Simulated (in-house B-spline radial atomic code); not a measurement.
# Pd²¹⁺: excited configurations

How much energy does it take to promote electrons of Pd²¹⁺ to other shells? Each configuration is solved by itself and compared with the reference.

Method: Dirac-Hartree-Fock, average of configuration, Fermi nucleus, basis-set limit. Code: in-house B-spline radial atomic code version 1.

## 1. The atom as given

* element: palladium (Z = 46)
* charge: +21
* electrons: 25
* configuration: [Ar] 3d7
* Hamiltonian: Dirac-Coulomb
* nucleus: Fermi, rms radius 4.532 fm

Outer shells as boxes (Hund's rule):

[Ar] 3d7
```
[Ar] core
3d [↑↓][↑↓][↑ ][↑ ][↑ ]
```

The boxes draw the filling by Hund's rule, which heavy ions in jj coupling don't follow; these runs average over all states of the configuration.

Settings, as recorded:

```ini
Z = 46
electrons = 25.0
configuration = [Ar] 3d7
hamiltonian = dirac
method = hf
spin_polarised = False
nucleus = fermi
rms_radius = 4.5318
mass_number = 106
atomic_mass = 105.903480287
speed_of_light = 137.035999084
```

From the earlier run of the reference: total energy -4820.782440 hartree. Levels, eight at most:

```tsv
orbital	occupation	energy (eV)	<r> (bohr)
2s1/2	2	-4365.08	0.1373
2p1/2	2	-4092.24	0.1168
2p3/2	4	-3931.14	0.1216
3s1/2	2	-1328.43	0.3638
3p1/2	2	-1219.11	0.3540
3p3/2	4	-1187.40	0.3629
3d3/2	2.8	-1012.31	0.3291
3d5/2	4.2	-1005.85	0.3320
```

## 2. Run with [Ne] 3s2 3p5 3d8

Changes to the settings of step 1:

```diff
@@ -2,3 +2,3 @@
 electrons = 25.0
-configuration = [Ar] 3d7
+configuration = [Ne] 3s2 3p5 3d8
 hamiltonian = dirac
```

Main fields of the result record, rounded:

```text
status: converged
scf [iteration, energy, orbital gradient]:
  - [1, -4770.02453869, 2.58]
  - [2, -4811.29154643, 0.679]
  - [3, -4813.24892987, 0.268]
  - [4, -4813.55397906, 0.105]
  - [5, -4813.60575837, 0.023]
  - [6, -4813.60857807, 0.000395]
  - [7, -4813.60857896, 5.66e-06]
  - [8, -4813.60857896, 2.96e-07]
energy [hartree]: {"total": -4813.60857896, "kinetic": 5036.09512124, "nuclear": -10999.1578273, "coulomb": 1264.45478433, "exact_exchange": -115.000657246}
breit [hartree]: {"gaunt": 3.561317, "retardation": -0.3525118, "frequency_dependence": -0.02673042}
qed [hartree]: {"self_energy": 2.483297, "uehling": -0.3037294, "wichmann_kroll": 0.005402496}
recoil [hartree]: 0.01766066
total_with_corrections [hartree]: -4808.22387406
orbitals [hartree, bohr; first row names the columns]:
  - ["name", "occ", "eps", "<r>"]
  - ["1s1/2", 2.0, -926.77897, 0.031839]
  - ["2s1/2", 2.0, -160.26726, 0.13725]
  - ["2p1/2", 2.0, -150.26225, 0.1169]
  - ["2p3/2", 4.0, -144.3349, 0.12178]
  - ["3s1/2", 2.0, -48.592853, 0.36438]
  - ["3p1/2", 1.6667, -44.767836, 0.35417]
  - ["3p3/2", 3.3333, -43.609517, 0.3631]
  - ["3d3/2", 3.2, -37.020399, 0.32991]
  - ["3d5/2", 4.8, -36.785162, 0.33271]
sum_r [bohr^k]: {"-1": 239.1141, "1": 6.241142, "2": 2.237813}
energy_minus_base [hartree]: 7.17386087
energy_minus_base_with_corrections [hartree]: 7.14913304
```

Wall time 0.31 s (1 thread, shared host).

energy_minus_base is the energy less that of the reference run.

## 3. Configuration [Ar] 3d6 4s1

Changes to the settings of step 2:

```diff
@@ -2,3 +2,3 @@
 electrons = 25.0
-configuration = [Ne] 3s2 3p5 3d8
+configuration = [Ar] 3d6 4s1
 hamiltonian = dirac
```

Main fields:

```text
status: converged
scf [iteration, energy, orbital gradient]:
  - [1, -4764.84688895, 2.69]
  - [2, -4804.32506054, 0.651]
  - [3, -4805.8107732, 0.262]
  - [4, -4806.05449434, 0.108]
  - [5, -4806.09927681, 0.0198]
  - [6, -4806.10120456, 0.00024]
  - [7, -4806.10120481, 4.2e-06]
  - [8, -4806.10120481, 9.41e-08]
energy [hartree]: {"total": -4806.10120481, "kinetic": 5031.09459033, "nuclear": -10956.9813723, "coulomb": 1232.87778697, "exact_exchange": -113.092209842}
breit [hartree]: {"gaunt": 3.584732, "retardation": -0.3555904, "frequency_dependence": -0.02739414}
qed [hartree]: {"self_energy": 2.493816, "uehling": -0.3047515, "wichmann_kroll": 0.005420721}
recoil [hartree]: 0.01778952
total_with_corrections [hartree]: -4800.68718234
orbitals [hartree, bohr; first row names the columns]:
  - ["name", "occ", "eps", "<r>"]
  - ["1s1/2", 2.0, -927.96502, 0.031844]
  - ["2s1/2", 2.0, -161.84446, 0.13717]
  - ["2p1/2", 2.0, -151.80195, 0.11669]
  - ["2p3/2", 4.0, -145.87908, 0.12154]
  - ["3s1/2", 2.0, -49.72789, 0.36122]
  - ["3p1/2", 2.0, -45.677888, 0.35122]
  - ["3p3/2", 4.0, -44.492226, 0.36004]
  - ["3d3/2", 2.4, -38.233733, 0.32511]
  - ["3d5/2", 3.6, -37.990621, 0.32784]
  - ["4s1/2", 1.0, -22.268813, 0.75257]
sum_r [bohr^k]: {"-1": 238.1973, "1": 6.635642, "2": 2.718428}
energy_minus_base [hartree]: 14.681235
energy_minus_base_with_corrections [hartree]: 14.6858248
```

Run time: 0.35 s. Hardware: 1 thread, shared host.

## 4. Run with [Ne] 3s2 3p5 3d7 6p1

Changes to the settings of step 3:

```diff
@@ -2,3 +2,3 @@
 electrons = 25.0
-configuration = [Ar] 3d6 4s1
+configuration = [Ne] 3s2 3p5 3d7 6p1
 hamiltonian = dirac
```

Main fields:

```text
status: converged
scf [iteration, energy, orbital gradient]:
  - [1, -4741.37591595, 2.67]
  - [2, -4783.06093779, 0.647]
  - [3, -4784.66847032, 0.261]
  - [4, -4784.93100386, 0.105]
  - [5, -4784.97873365, 0.0211]
  - [6, -4784.98087204, 0.000367]
  - [7, -4784.98087273, 3.77e-06]
  - [8, -4784.98087273, 1.65e-07]
energy [hartree]: {"total": -4784.98087273, "kinetic": 5007.7465401, "nuclear": -10895.0049978, "coulomb": 1213.74395672, "exact_exchange": -111.466371763}
breit [hartree]: {"gaunt": 3.548814, "retardation": -0.3507458, "frequency_dependence": -0.02684517}
qed [hartree]: {"self_energy": 2.484832, "uehling": -0.3038811, "wichmann_kroll": 0.00540521}
recoil [hartree]: 0.0176615
total_with_corrections [hartree]: -4779.60563171
orbitals [hartree, bohr; first row names the columns]:
  - ["name", "occ", "eps", "<r>"]
  - ["1s1/2", 2.0, -929.08763, 0.03184]
  - ["2s1/2", 2.0, -162.5547, 0.13714]
  - ["2p1/2", 2.0, -152.56346, 0.11679]
  - ["2p3/2", 4.0, -146.631, 0.12166]
  - ["3s1/2", 2.0, -50.247159, 0.36151]
  - ["3p1/2", 1.6667, -46.427605, 0.35083]
  - ["3p3/2", 3.3333, -45.245083, 0.35956]
  - ["3d3/2", 2.8, -38.851093, 0.3251]
  - ["3d5/2", 4.2, -38.609223, 0.32781]
  - ["6p1/2", 0.33333, -8.1897244, 1.9784]
  - ["6p3/2", 0.66667, -8.1080868, 1.9987]
sum_r [bohr^k]: {"-1": 236.8499, "1": 7.843488, "2": 6.500411}
energy_minus_base [hartree]: 35.8015671
energy_minus_base_with_corrections [hartree]: 35.7673754
```

Wall time 0.56 s (1 thread, shared host).

## 5. [Ne] 3s2 3p5 3d7 6f1

Changes to the settings of step 4:

```diff
@@ -2,3 +2,3 @@
 electrons = 25.0
-configuration = [Ne] 3s2 3p5 3d7 6p1
+configuration = [Ne] 3s2 3p5 3d7 6f1
 hamiltonian = dirac
```

Main fields:

```text
status: converged
scf [iteration, energy, orbital gradient]:
  - [1, -4740.12558218, 2.64]
  - [2, -4781.92016238, 0.637]
  - [3, -4783.51408354, 0.256]
  - [4, -4783.77499305, 0.103]
  - [5, -4783.82263071, 0.0208]
  - [6, -4783.82473525, 0.000372]
  - [7, -4783.82473596, 3.25e-06]
  - [8, -4783.82473596, 1.59e-07]
energy [hartree]: {"total": -4783.82473596, "kinetic": 5006.48313009, "nuclear": -10892.2279526, "coulomb": 1213.38534352, "exact_exchange": -111.465256994}
breit [hartree]: {"gaunt": 3.545713, "retardation": -0.3502332, "frequency_dependence": -0.02679835}
qed [hartree]: {"self_energy": 2.484773, "uehling": -0.3038859, "wichmann_kroll": 0.005405282}
recoil [hartree]: 0.01766108
total_with_corrections [hartree]: -4778.45210019
orbitals [hartree, bohr; first row names the columns]:
  - ["name", "occ", "eps", "<r>"]
  - ["1s1/2", 2.0, -929.14139, 0.031839]
  - ["2s1/2", 2.0, -162.57738, 0.13713]
  - ["2p1/2", 2.0, -152.59023, 0.11679]
  - ["2p3/2", 4.0, -146.65657, 0.12165]
  - ["3s1/2", 2.0, -50.248916, 0.36151]
  - ["3p1/2", 1.6667, -46.429222, 0.35085]
  - ["3p3/2", 3.3333, -45.246658, 0.35959]
  - ["3d3/2", 2.8, -38.8565, 0.32509]
  - ["3d5/2", 4.2, -38.61451, 0.3278]
  - ["6f5/2", 0.42857, -6.9815323, 2.0829]
  - ["6f7/2", 0.57143, -6.9773796, 2.0845]
sum_r [bohr^k]: {"-1": 236.7896, "1": 7.935352, "2": 6.999383}
energy_minus_base [hartree]: 36.9577039
energy_minus_base_with_corrections [hartree]: 36.9209069
```

It took 0.67 s on 1 thread, shared host.

## 6. Configuration [Ar] 3d6 7s1

Changes to the settings of step 5:

```diff
@@ -2,3 +2,3 @@
 electrons = 25.0
-configuration = [Ne] 3s2 3p5 3d7 6f1
+configuration = [Ar] 3d6 7s1
 hamiltonian = dirac
```

Main fields:

```text
status: converged
scf [iteration, energy, orbital gradient]:
  - [1, -4747.99140417, 2.71]
  - [2, -4788.25109848, 0.559]
  - [3, -4789.61987351, 0.23]
  - [4, -4789.84921341, 0.0947]
  - [5, -4789.89264156, 0.018]
  - [6, -4789.89434404, 0.000215]
  - [7, -4789.89434427, 3.15e-06]
  - [8, -4789.89434427, 8.66e-08]
energy [hartree]: {"total": -4789.89434427, "kinetic": 5014.02233124, "nuclear": -10899.5264574, "coulomb": 1208.32608422, "exact_exchange": -112.716302342}
breit [hartree]: {"gaunt": 3.575988, "retardation": -0.3546174, "frequency_dependence": -0.02746465}
qed [hartree]: {"self_energy": 2.487304, "uehling": -0.304018, "wichmann_kroll": 0.005407802}
recoil [hartree]: 0.01772533
total_with_corrections [hartree]: -4784.49402005
orbitals [hartree, bohr; first row names the columns]:
  - ["name", "occ", "eps", "<r>"]
  - ["1s1/2", 2.0, -929.11072, 0.031844]
  - ["2s1/2", 2.0, -162.89419, 0.13716]
  - ["2p1/2", 2.0, -152.88035, 0.11666]
  - ["2p3/2", 4.0, -146.95443, 0.12151]
  - ["3s1/2", 2.0, -50.643597, 0.36085]
  - ["3p1/2", 2.0, -46.627219, 0.35059]
  - ["3p3/2", 4.0, -45.437164, 0.35933]
  - ["3d3/2", 2.4, -39.204761, 0.32426]
  - ["3d5/2", 3.6, -38.960295, 0.32697]
  - ["7s1/2", 1.0, -6.0575222, 2.7296]
sum_r [bohr^k]: {"-1": 236.9482, "1": 8.602468, "2": 10.3794}
energy_minus_base [hartree]: 30.8880956
energy_minus_base_with_corrections [hartree]: 30.878987
```

Wall time 0.54 s (1 thread, shared host).

## 7. The excitation energies

| net move | configuration | energy above the reference (eV) | with Breit, QED, recoil (eV) | largest <r> (bohr) |
| --- | --- | --- | --- | --- |
| 3p → 3d | [Ne] 3s2 3p5 3d8 | 195.21 | 194.54 | 0.364 |
| 3d → 4s | [Ar] 3d6 4s1 | 399.50 | 399.62 | 0.753 |
| 3d → 7s | [Ar] 3d6 7s1 | 840.51 | 840.26 | 2.73 |
| 3p → 6p | [Ne] 3s2 3p5 3d7 6p1 | 974.21 | 973.28 | 2.00 |
| 3p → 6f | [Ne] 3s2 3p5 3d7 6f1 | 1005.67 | 1004.67 | 2.08 |

Quantum defects of the promoted electron, δ = n − ζ/√(−2ε) with ζ = 22 and ε its orbital energy in hartree:

| promotion | δ |
| --- | --- |
| 3d → 4s | 0.703 |
| 3d → 7s | 0.679 |
| 3p → 6p | 0.546 |
| 3p → 6f | 0.111 |

**Reading.** The lowest of them is 3p → 3d at 195.21 eV and the highest 3p → 6f at 1005.67 eV. Two partly filled shells share a symmetry and can mix in the average, which may lower the energy, for: 3p → 6p. These are averages over configurations, without correlation, not spectroscopic levels.
